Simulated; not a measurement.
# CdCO3: response at fixed volumes, part 2 of 4

The task, for CdCO3: find the volume at zero pressure and see how it responds at chosen volumes.

DFT PBEsol, scalar-relativistic, plane waves, PAW. Earlier steps stand in the parts before. The cell was made up by rule, so the compound may not exist in this form.

## 7. Elastic constants at 0.884 V0

The input, input.yaml:

```yaml
crystal:
  lattice:
    - [3.3373, 0.0, 0.0]
    - [0.0, 3.3373, 0.0]
    - [0.0, 0.0, 3.3373]
  atoms:
    - { symbol: Cd, position: [0.0, 0.0, 0.0] }
    - { symbol: C, position: [0.5, 0.5, 0.5] }
    - { symbol: O, position: [0.5, 0.5, 0.0] }
    - { symbol: O, position: [0.5, 0.0, 0.5] }
    - { symbol: O, position: [0.0, 0.5, 0.5] }
basis:
  ecutwfc: 420
kpoints:
  mp_grid: { grid: [10, 10, 10] }
hamiltonian:
  xc: pbesol
scf:
  occupations: { method: fermi_dirac, width: 0.15 }
output:
  forces: true
  stress: true
  eigenvalues: true
elastic:
  mode: relaxed_ion
  amplitude: 0.005
  stencil: two_point
```

Started as:

```
$ dft run input.yaml --threads 1 --pin off --max-ram 2560MiB --backend cpu --events-out ev --progress --plain --runs-dir out
```

Standard output:

```text
Warning: RAYON_NUM_THREADS=1 ignored (pool sized by the plan → 1); use --threads N
band count auto-derived: 27 (N_el = 42.0; filled up to band 21; 26 by the electrons, moments and atoms)
Engine: dft, x86_64-unknown-linux-gnu
Pseudopotentials: kind: paw
Pseudopotential: Cd, paw, valence charge 20, recommended cutoff 420 eV (normal), Cd.paw
Pseudopotential: C, paw, valence charge 4, recommended cutoff 420 eV (normal), C.paw
Pseudopotential: O, paw, valence charge 6, recommended cutoff 420 eV (normal), O.paw
Functional definition: PBEsol
  exchange = pbesol_x
  correlation = pbesol_c
Crystal: 5 atoms, lattice volume = 37.169 Å³
Basis set: ecut = 420 eV, 739 PW (Γ), exchange–correlation on 48×48×48 points (8 copies of the dense FFT grid, shifted against one another)
Bands: 27, of which v1, the nominal top of the filled ones, is band 21 counted from 1 (20 counted from 0)
Symmetry: 48 space group operations
Space group: Pm-3m (ITA 221), of the structure as read, at distance tolerance 3.3e-5 Å
k-points: 56 of 1000
Non-local potential: Cd, projectors of the file, l = 0: 3, l = 1: 2, l = 2: 2, l = 3: 1
Non-local potential: C, projectors of the file, l = 0: 2, l = 1: 2, l = 2: 1
Non-local potential: O, projectors of the file, l = 0: 2, l = 1: 2, l = 2: 1
PAW form: soft (Blöchl's): semilocal exchange-correlation on the pseudo side does not see the compensation charge
PAW frozen core: Cd, regenerated for the run's functional, and the local potential with it (the file was generated under x = pbe(κ = 0.804, μ = 0.2195149727645171), c = pbe(β = 0.06672455060314922))
PAW frozen core: C, regenerated for the run's functional, and the local potential with it (the file was generated under x = pbe(κ = 0.804, μ = 0.2195149727645171), c = pbe(β = 0.06672455060314922))
PAW frozen core: O, regenerated for the run's functional, and the local potential with it (the file was generated under x = pbe(κ = 0.804, μ = 0.2195149727645171), c = pbe(β = 0.06672455060314922))
PAW one-centre angular grid: Cd, 590 points (default); XC on 64 Gauss nodes
PAW one-centre angular grid: C, 110 points (default); XC on 64 Gauss nodes
PAW one-centre angular grid: O, 110 points (default); XC on 64 Gauss nodes
Initial density: superposition of atomic densities (neutral atoms: chi_scale 0, normalization atom), corrected by the library's trained network
Initial wavefunctions: pseudopotential atomic-orbital guess
Functional: x = pbesol(κ = 0.804, μ = 0.12345679012345678), c = pbesol(β = 0.046)
SCF iter   1: F=—  HF=-10103.308565 eV  |F-HF|=—  |Δ(HF+E_count)|=         —  Δρ=2.01e-2  dr2=1.12e-1  ethr=1.77e-3  ⟨swp⟩=4.9  Hψ=5452  notcnv=0  defer=3
preconditioner: auto → Kerker (q_TF=auto, 2.784 Å⁻¹)  [metal: Δε(μ)=0.014 eV  Ē_g=15.006 eV  σ=0.150 eV  W_gap=0.02  n_scr=18 (ndim 8)  ℏωp=35.5 eV  f_vac=0.000  D(μ)=1.89/eV (n_scr^D=18)]
SCF iter   2: F=—  HF=-10103.284378 eV  |F-HF|=—  |Δ(HF+E_count)|=   2.42e-2  Δρ=9.77e-3  dr2=3.38e-2  ethr=2.66e-4  ⟨swp⟩=1.0  Hψ=1962  notcnv=0  defer=3
SCF iter   3: F=—  HF=-10103.273869 eV  |F-HF|=—  |Δ(HF+E_count)|=   1.05e-2  Δρ=1.97e-3  dr2=2.25e-3  ethr=8.05e-5  ⟨swp⟩=2.3  Hψ=2231  notcnv=0  defer=3
SCF iter   4: F=—  HF=-10103.273088 eV  |F-HF|=—  |Δ(HF+E_count)|=   7.81e-4  Δρ=3.84e-4  dr2=5.22e-5  ethr=5.36e-6  ⟨swp⟩=2.5  Hψ=2269  notcnv=0  defer=3
SCF iter   5: F=—  HF=-10103.273034 eV  |F-HF|=—  |Δ(HF+E_count)|=   5.31e-5  Δρ=1.66e-4  dr2=4.86e-6  ethr=1.24e-7  ⟨swp⟩=2.1  Hψ=2291  notcnv=0  defer=3
SCF iter   6: F=—  HF=-10103.273017 eV  |F-HF|=—  |Δ(HF+E_count)|=   1.72e-5  Δρ=2.57e-5  dr2=2.11e-7  ethr=1.16e-8  ⟨swp⟩=2.0  Hψ=2369  notcnv=0  defer=3
SCF iter   7: F=—  HF=-10103.273023 eV  |F-HF|=—  |Δ(HF+E_count)|=   6.02e-6  Δρ=5.59e-6  dr2=5.16e-9  ethr=5.02e-10  ⟨swp⟩=2.4  Hψ=2343  notcnv=0  defer=15
SCF iter   8: F=—  HF=-10103.273023 eV  |F-HF|=—  |Δ(HF+E_count)|=   3.03e-9  Δρ=5.85e-7  dr2=6.07e-11  ethr=1.23e-11  ⟨swp⟩=2.3  Hψ=2464  notcnv=0  defer=15
SCF iter   9: F=—  HF=-10103.273023 eV  |F-HF|=—  |Δ(HF+E_count)|=  3.27e-11  Δρ=1.00e-7  dr2=2.29e-12  ethr=1.44e-13 (applied; sched 1.00e-12)  ⟨swp⟩=2.8  Hψ=2647  notcnv=0  defer=30
SCF iter  10: F=—  HF=-10103.273023 eV  |F-HF|=—  |Δ(HF+E_count)|=  1.82e-12  Δρ=2.22e-8  dr2=1.53e-13  ethr=5.44e-15 (applied; sched 1.00e-12)  ⟨swp⟩=2.7  Hψ=2482  notcnv=0  defer=30
SCF iter  11: F=-10103.273023 eV  HF=-10103.273023 eV  |F-HF|=3.64e-12  |Δ(HF+E_count)|=  3.64e-12  Δρ=4.53e-9  dr2=3.81e-15  ethr=1.00e-12  ⟨swp⟩=6.1  Hψ=4886  notcnv=0
SCF 1 converged in 11 iterations: F = -10103.273023 eV  dr2 = 3.81e-15
Crystal: 5 atoms, lattice volume = 36.984 Å³
Symmetry: 16 space group operations
k-points: 126 of 1000
Initial density: handed on by an earlier stage of this run
Initial wavefunctions: those handed on with the density
iter 1 solved again at ethr=1.86e-6 eV; its pass at ethr=3.10e-3 eV (dr2=7.82e-4 eV) is discarded
SCF iter   1: F=—  HF=-10103.234787 eV  |F-HF|=—  |Δ(HF+E_count)|=         —  Δρ=1.52e-3  dr2=7.91e-4  ethr=1.86e-6  ⟨swp⟩=2.0  Hψ=15624  notcnv=0  defer=3
preconditioner: auto → Kerker (q_TF=auto, 2.787 Å⁻¹)  [metal: Δε(μ)=0.010 eV  Ē_g=15.033 eV  σ=0.150 eV  W_gap=0.02  n_scr=18 (ndim 8)  ℏωp=35.6 eV  f_vac=0.000  D(μ)=1.92/eV (n_scr^D=18)]
SCF iter   2: F=—  HF=-10103.234664 eV  |F-HF|=—  |Δ(HF+E_count)|=   1.23e-4  Δρ=7.54e-4  dr2=2.28e-4  ethr=1.86e-6  ⟨swp⟩=1.0  Hψ=3333  notcnv=0  defer=3
SCF iter   3: F=—  HF=-10103.234609 eV  |F-HF|=—  |Δ(HF+E_count)|=   5.57e-5  Δρ=1.45e-4  dr2=1.15e-5  ethr=5.42e-7  ⟨swp⟩=1.0  Hψ=3333  notcnv=0  defer=3
SCF iter   4: F=—  HF=-10103.234557 eV  |F-HF|=—  |Δ(HF+E_count)|=   5.16e-5  Δρ=5.42e-5  dr2=9.22e-7  ethr=2.73e-8  ⟨swp⟩=2.4  Hψ=5173  notcnv=0  defer=3
SCF iter   5: F=—  HF=-10103.234554 eV  |F-HF|=—  |Δ(HF+E_count)|=   2.53e-6  Δρ=1.52e-5  dr2=8.05e-8  ethr=2.20e-9  ⟨swp⟩=2.1  Hψ=5397  notcnv=0  defer=3
SCF iter   6: F=—  HF=-10103.234554 eV  |F-HF|=—  |Δ(HF+E_count)|=   1.04e-8  Δρ=3.28e-6  dr2=3.63e-9  ethr=1.92e-10  ⟨swp⟩=2.4  Hψ=4706  notcnv=0  defer=3
SCF iter   7: F=—  HF=-10103.234554 eV  |F-HF|=—  |Δ(HF+E_count)|=  9.09e-12  Δρ=6.87e-7  dr2=1.58e-10  ethr=8.65e-12  ⟨swp⟩=2.6  Hψ=5270  notcnv=0  defer=3
SCF iter   8: F=—  HF=-10103.234554 eV  |F-HF|=—  |Δ(HF+E_count)|=  5.46e-12  Δρ=1.70e-7  dr2=9.76e-12  ethr=3.77e-13 (applied; sched 1.00e-12)  ⟨swp⟩=2.3  Hψ=5682  notcnv=0  defer=40
SCF iter   9: F=—  HF=-10103.234554 eV  |F-HF|=—  |Δ(HF+E_count)|=    0.00e0  Δρ=3.84e-8  dr2=6.72e-13  ethr=2.32e-14 (applied; sched 1.00e-12)  ⟨swp⟩=2.5  Hψ=4852  notcnv=0  defer=69
SCF iter  10: F=-10103.234554 eV  HF=-10103.234554 eV  |F-HF|=0.00e0  |Δ(HF+E_count)|=    0.00e0  Δρ=9.88e-9  dr2=4.02e-14  ethr=1.00e-12  ⟨swp⟩=4.0  Hψ=10770  notcnv=0
SCF 2 converged in 10 iterations: F = -10103.234554 eV  dr2 = 4.02e-14
Crystal: 5 atoms, lattice volume = 37.355 Å³
iter 1 solved again at ethr=1.27e-9 eV; its pass at ethr=3.10e-3 eV (dr2=5.34e-7 eV) is discarded
SCF iter   1: F=—  HF=-10103.310038 eV  |F-HF|=—  |Δ(HF+E_count)|=         —  Δρ=7.38e-5  dr2=5.67e-7  ethr=1.27e-9  ⟨swp⟩=2.8  Hψ=15979  notcnv=0  defer=2
preconditioner: auto → Kerker (q_TF=auto, 2.782 Å⁻¹)  [metal: Δε(μ)=0.017 eV  Ē_g=14.904 eV  σ=0.150 eV  W_gap=0.03  n_scr=18 (ndim 8)  ℏωp=35.4 eV  f_vac=0.000  D(μ)=1.94/eV (n_scr^D=18)]
SCF iter   2: F=—  HF=-10103.309993 eV  |F-HF|=—  |Δ(HF+E_count)|=   4.50e-5  Δρ=3.64e-5  dr2=1.39e-7  ethr=1.27e-9  ⟨swp⟩=2.1  Hψ=5326  notcnv=0  defer=2
SCF iter   3: F=—  HF=-10103.309993 eV  |F-HF|=—  |Δ(HF+E_count)|=   3.82e-7  Δρ=2.92e-6  dr2=2.05e-9  ethr=3.31e-10  ⟨swp⟩=2.2  Hψ=4415  notcnv=0  defer=2
SCF iter   4: F=—  HF=-10103.309993 eV  |F-HF|=—  |Δ(HF+E_count)|=  4.97e-10  Δρ=6.41e-7  dr2=1.84e-10  ethr=4.88e-12  ⟨swp⟩=2.2  Hψ=5299  notcnv=0  defer=2
SCF iter   5: F=—  HF=-10103.309993 eV  |F-HF|=—  |Δ(HF+E_count)|=  2.91e-11  Δρ=1.58e-7  dr2=1.15e-11  ethr=4.37e-13 (applied; sched 1.00e-12)  ⟨swp⟩=2.3  Hψ=5356  notcnv=0  defer=22
SCF iter   6: F=—  HF=-10103.309993 eV  |F-HF|=—  |Δ(HF+E_count)|=  1.82e-12  Δρ=5.14e-8  dr2=7.86e-13  ethr=2.74e-14 (applied; sched 1.00e-12)  ⟨swp⟩=2.3  Hψ=5882  notcnv=0  defer=68
SCF iter   7: F=-10103.309993 eV  HF=-10103.309993 eV  |F-HF|=0.00e0  |Δ(HF+E_count)|=    0.00e0  Δρ=1.58e-8  dr2=6.55e-14  ethr=1.00e-12  ⟨swp⟩=4.0  Hψ=10810  notcnv=0
SCF 3 converged in 7 iterations: F = -10103.309993 eV  dr2 = 6.55e-14
Symmetry: 8 space group operations
k-points: 186 of 1000
iter 1 solved again at ethr=3.81e-8 eV; its pass at ethr=3.10e-3 eV (dr2=1.60e-5 eV) is discarded
SCF iter   1: F=—  HF=-10103.272465 eV  |F-HF|=—  |Δ(HF+E_count)|=         —  Δρ=5.54e-4  dr2=2.32e-5  ethr=3.81e-8  ⟨swp⟩=3.0  Hψ=24591  notcnv=0  defer=6
preconditioner: auto → Kerker (q_TF=auto, 2.784 Å⁻¹)  [metal: Δε(μ)=0.010 eV  Ē_g=14.964 eV  σ=0.150 eV  W_gap=0.02  n_scr=18 (ndim 8)  ℏωp=35.5 eV  f_vac=0.000  D(μ)=1.93/eV (n_scr^D=18)]
SCF iter   2: F=—  HF=-10103.272425 eV  |F-HF|=—  |Δ(HF+E_count)|=   4.01e-5  Δρ=2.92e-4  dr2=7.57e-6  ethr=3.81e-8  ⟨swp⟩=1.0  Hψ=4905  notcnv=0  defer=6
SCF iter   3: F=—  HF=-10103.272417 eV  |F-HF|=—  |Δ(HF+E_count)|=   7.88e-6  Δρ=2.77e-5  dr2=1.71e-7  ethr=1.80e-8  ⟨swp⟩=2.4  Hψ=8826  notcnv=0  defer=6
SCF iter   4: F=—  HF=-10103.272415 eV  |F-HF|=—  |Δ(HF+E_count)|=   2.01e-6  Δρ=3.69e-6  dr2=2.24e-9  ethr=4.07e-10  ⟨swp⟩=1.4  Hψ=6287  notcnv=0  defer=6
SCF iter   5: F=—  HF=-10103.272415 eV  |F-HF|=—  |Δ(HF+E_count)|=  3.55e-10  Δρ=7.10e-7  dr2=1.27e-10  ethr=5.34e-12  ⟨swp⟩=2.5  Hψ=9088  notcnv=0  defer=6
SCF iter   6: F=—  HF=-10103.272415 eV  |F-HF|=—  |Δ(HF+E_count)|=  1.82e-12  Δρ=1.95e-7  dr2=1.03e-11  ethr=3.02e-13 (applied; sched 1.00e-12)  ⟨swp⟩=2.0  Hψ=7673  notcnv=0  defer=101
SCF iter   7: F=—  HF=-10103.272415 eV  |F-HF|=—  |Δ(HF+E_count)|=  5.46e-12  Δρ=6.68e-8  dr2=1.38e-12  ethr=2.46e-14 (applied; sched 1.00e-12)  ⟨swp⟩=2.0  Hψ=8168  notcnv=0  defer=117
SCF iter   8: F=—  HF=-10103.272415 eV  |F-HF|=—  |Δ(HF+E_count)|=    0.00e0  Δρ=1.52e-8  dr2=1.02e-13  ethr=3.27e-15 (applied; sched 1.00e-12)  ⟨swp⟩=2.1  Hψ=7629  notcnv=0  defer=117
SCF iter   9: F=-10103.272415 eV  HF=-10103.272415 eV  |F-HF|=1.82e-12  |Δ(HF+E_count)|=    0.00e0  Δρ=3.49e-9  dr2=4.59e-15  ethr=1.00e-12  ⟨swp⟩=3.7  Hψ=14019  notcnv=0
SCF 4 converged in 9 iterations: F = -10103.272415 eV  dr2 = 4.59e-15
iter 1 solved again at ethr=2.70e-9 eV; its pass at ethr=3.10e-3 eV (dr2=1.13e-6 eV) is discarded
SCF iter   1: F=—  HF=-10103.272457 eV  |F-HF|=—  |Δ(HF+E_count)|=         —  Δρ=6.33e-5  dr2=1.12e-6  ethr=2.70e-9  ⟨swp⟩=2.0  Hψ=21070  notcnv=0  defer=2
preconditioner: auto → Kerker (q_TF=auto, 2.784 Å⁻¹)  [metal: Δε(μ)=0.010 eV  Ē_g=14.963 eV  σ=0.150 eV  W_gap=0.02  n_scr=18 (ndim 8)  ℏωp=35.5 eV  f_vac=0.000  D(μ)=1.93/eV (n_scr^D=18)]
SCF iter   2: F=—  HF=-10103.272415 eV  |F-HF|=—  |Δ(HF+E_count)|=   4.24e-5  Δρ=2.39e-5  dr2=2.39e-7  ethr=2.68e-9  ⟨swp⟩=1.0  Hψ=4905  notcnv=0  defer=2
SCF iter   3: F=—  HF=-10103.272415 eV  |F-HF|=—  |Δ(HF+E_count)|=   4.39e-8  Δρ=4.96e-6  dr2=1.21e-8  ethr=5.68e-10  ⟨swp⟩=1.2  Hψ=4947  notcnv=0  defer=2
SCF iter   4: F=—  HF=-10103.272415 eV  |F-HF|=—  |Δ(HF+E_count)|=   3.82e-9  Δρ=1.04e-6  dr2=3.43e-10  ethr=2.89e-11  ⟨swp⟩=2.4  Hψ=7258  notcnv=0  defer=2
SCF iter   5: F=—  HF=-10103.272415 eV  |F-HF|=—  |Δ(HF+E_count)|=  4.37e-11  Δρ=2.84e-7  dr2=3.81e-11  ethr=8.16e-13 (applied; sched 1.00e-12)  ⟨swp⟩=1.8  Hψ=6863  notcnv=0  defer=4
SCF iter   6: F=—  HF=-10103.272415 eV  |F-HF|=—  |Δ(HF+E_count)|=  7.28e-12  Δρ=7.88e-8  dr2=1.90e-12  ethr=9.07e-14 (applied; sched 1.00e-12)  ⟨swp⟩=2.7  Hψ=8251  notcnv=0  defer=117
SCF iter   7: F=—  HF=-10103.272415 eV  |F-HF|=—  |Δ(HF+E_count)|=    0.00e0  Δρ=2.40e-8  dr2=1.61e-13  ethr=4.51e-15 (applied; sched 1.00e-12)  ⟨swp⟩=2.6  Hψ=8465  notcnv=0  defer=117
SCF iter   8: F=-10103.272415 eV  HF=-10103.272415 eV  |F-HF|=1.82e-12  |Δ(HF+E_count)|=    0.00e0  Δρ=6.51e-9  dr2=9.20e-15  ethr=1.00e-12  ⟨swp⟩=4.0  Hψ=15429  notcnv=0
SCF 5 converged in 8 iterations: F = -10103.272415 eV  dr2 = 9.20e-15
SCF converged after 11 iterations
Free energy (F): -10103.273023 eV
Harris-Foulkes:  -10103.273023 eV  (|F-HF|=3.64e-12)
Internal energy: -10103.130124 eV  (E = F + TS)
E sigma→0 (E₀):  -10103.201574 eV
Entropy (-TS):   -0.142899 eV (-28.580 meV/atom)
Fermi energy:    15.085860 eV
--- Per-component energies (eV) ---
  E_band       = -198.013130
  E_kinetic    = 1121.114277
  E_local      = -3160.739955  (includes V_loc(G=0)·N_el)
  E_nonlocal   = 212.853493
  E_hartree    = 1423.403596
  E_xc         = -442.298300
  E_vxc        = -561.953020  (∫ρ·V_xc dr)
  E_paw        = -4567.563370  (= ΣΔE_a)
  E_vpaw       = -656.102531  (= ΣTr[D̂ρ^β])
  E_aug_tail   = 0.007413  (compensation charges beyond the density's cutoff)
  E_ewald      = -4690.376203
  E_core_change = 0.468924  (= ΣΔE_core)
  E_smearing   = -0.142899  (= −TS)
  E_closure    = -0.000000  (closes the sum)
  Σ components = -10103.273023   (vs F -10103.273023, Δ=0.00e0)
--- Forces (eV/Å), atoms counted from 1 ---
  atom   1  Cd    -0.00000000     0.00000000     0.00000000
  atom   2  C      0.00000000    -0.00000000    -0.00000000
  atom   3  O      0.00000000    -0.00000000     0.00000000
  atom   4  O      0.00000000    -0.00000000    -0.00000000
  atom   5  O      0.00000000    -0.00000000    -0.00000000
  max |Σ_I F_I| component: 6.44e-29 eV/Å
--- Stress (GPa, compression-positive) ---
       32.533014       0.000000       0.000000
       -0.000000      32.533014       0.000000
       -0.000000       0.000000      32.533014
  P = ⅓ Tr σ = 32.5330 GPa (325.330 kbar)
--- Band table (eV; the first three rows and the last of 56) ---
  k-point 0: bands = ["-85.1361", "-46.2850", "-46.2850", "-46.2850", "-7.8718", "-1.8788", "-1.8788", "5.2601", "5.2601", "5.2601", "8.5253", "8.5253", "8.6815", "8.6815", "8.6815", "11.2088", "13.2042", "13.2042", "13.2042", "13.3409", "13.3409", "13.3409", "18.3892", "25.8112", "25.8112", "25.8112", "30.1883"]
  k-point 1: bands = ["-85.1361", "-46.2859", "-46.2849", "-46.2849", "-7.7889", "-2.1013", "-1.8576", "5.2679", "5.2679", "5.3765", "8.3919", "8.5704", "8.6701", "8.6701", "8.6852", "11.4539", "13.0922", "13.1411", "13.1411", "13.3085", "13.3905", "13.3905", "18.7902", "25.3888", "25.7697", "25.7697", "29.2593"]
  k-point 2: bands = ["-85.1360", "-46.2882", "-46.2847", "-46.2847", "-7.5476", "-2.6798", "-1.8011", "5.2843", "5.2843", "5.6919", "8.0664", "8.6660", "8.6660", "8.6789", "8.6950", "11.5897", "12.7947", "12.7947", "13.1430", "13.5566", "13.6885", "13.6885", "19.7388", "24.2147", "25.6829", "25.6829", "27.7404"]
  k-point 55: bands = ["-85.1351", "-46.2924", "-46.2924", "-46.2924", "-3.9949", "-3.9949", "-3.9949", "-0.5065", "8.3494", "8.3494", "8.3494", "9.0227", "9.0227", "9.0700", "9.0700", "9.0700", "13.3019", "13.3019", "15.1507", "15.1507", "15.1507", "18.0344", "18.0344", "18.0344", "18.4080", "23.4904", "29.1334"]
--- Elastic constants: 2 strain directions × 2 members + reference (group order 48) ---
  dense FFT box of the reference and of every strained cell: 24×24×24
  strains applied: 11, 23; error gains: componentwise 1.00 (the most a stress slope's error grows in a printed constant), spectral 1.73 (1 for all six strains in a standard setting)
  C = ∂σ_k/∂η_j (tension-positive GPa; Voigt order 11 22 33 23 13 12):
       302.132    346.137    346.137     -0.000     -0.000     -0.000
       346.137    302.132    346.137     -0.000     -0.000     -0.000
       346.137    346.137    302.132     -0.000     -0.000     -0.000
        -0.000     -0.000     -0.000    221.072      0.000      0.000
         0.000      0.000     -0.000      0.000    221.072      0.000
         0.000     -0.000     -0.000      0.000      0.000    221.072
  reference stress σ⁰ (GPa):    -32.533    -32.533    -32.533     -0.000      0.000      0.000
  C* (energy form; C + prestress term) asymmetry max|C*_kj − C*_jk| = 5.684e-14 GPa — a small one proves nothing (zero by symmetry where the batch's group is 432, −43m or m−3m); a large one is finite-difference/SCF noise where every solve meets its electron count
  moduli (Voigt/Reuss/Hill, GPa): K = 331.47/331.47/331.47   G = 123.84/-64.66/29.59   E = 86.21   ν = 0.457
  mechanically stable: NO (min eigenvalue of sym C = -44.00 GPa)
  strain η (Voigt 11):  stress-route row diagonal C_11 = 302.13 GPa, energy-path curvature d²(F+E_count+ΔE)/dδ²/Ω₀ = 302.95 GPa
         δ    σ_11 (GPa)             F (eV)   n_scf  n_hpsi   n_pw
    -5.000e-3     -34.0648      -10103.2345544      10   65902    739   relax 0 steps, max|allowed force component| 6.71e-30 eV/Å
     5.000e-3     -31.0435      -10103.3099932       7   54827    743   relax 0 steps, max|allowed force component| 2.92e-30 eV/Å
  strain η (Voigt 23):  stress-route row diagonal C_44 = 221.07 GPa, energy-path curvature d²(F+E_count+ΔE)/dδ²/Ω₀ = 237.84 GPa
         δ    σ_23 (GPa)             F (eV)   n_scf  n_hpsi   n_pw
    -5.000e-3      -1.1054      -10103.2724149       9   93784    739   relax 0 steps, max|allowed force component| 1.26e-30 eV/Å
     5.000e-3       1.1054      -10103.2724149       8   79790    739   relax 0 steps, max|allowed force component| 1.26e-30 eV/Å
```

Wall time 65 s (1 thread of Intel Xeon at 2.50GHz (Skylake/Cascade Lake), shared host); peak memory 0.47 GiB.

The cell stands under 32.5 GPa, so these are stress–strain coefficients at that pressure.

(Continued in part 3 of 4.)
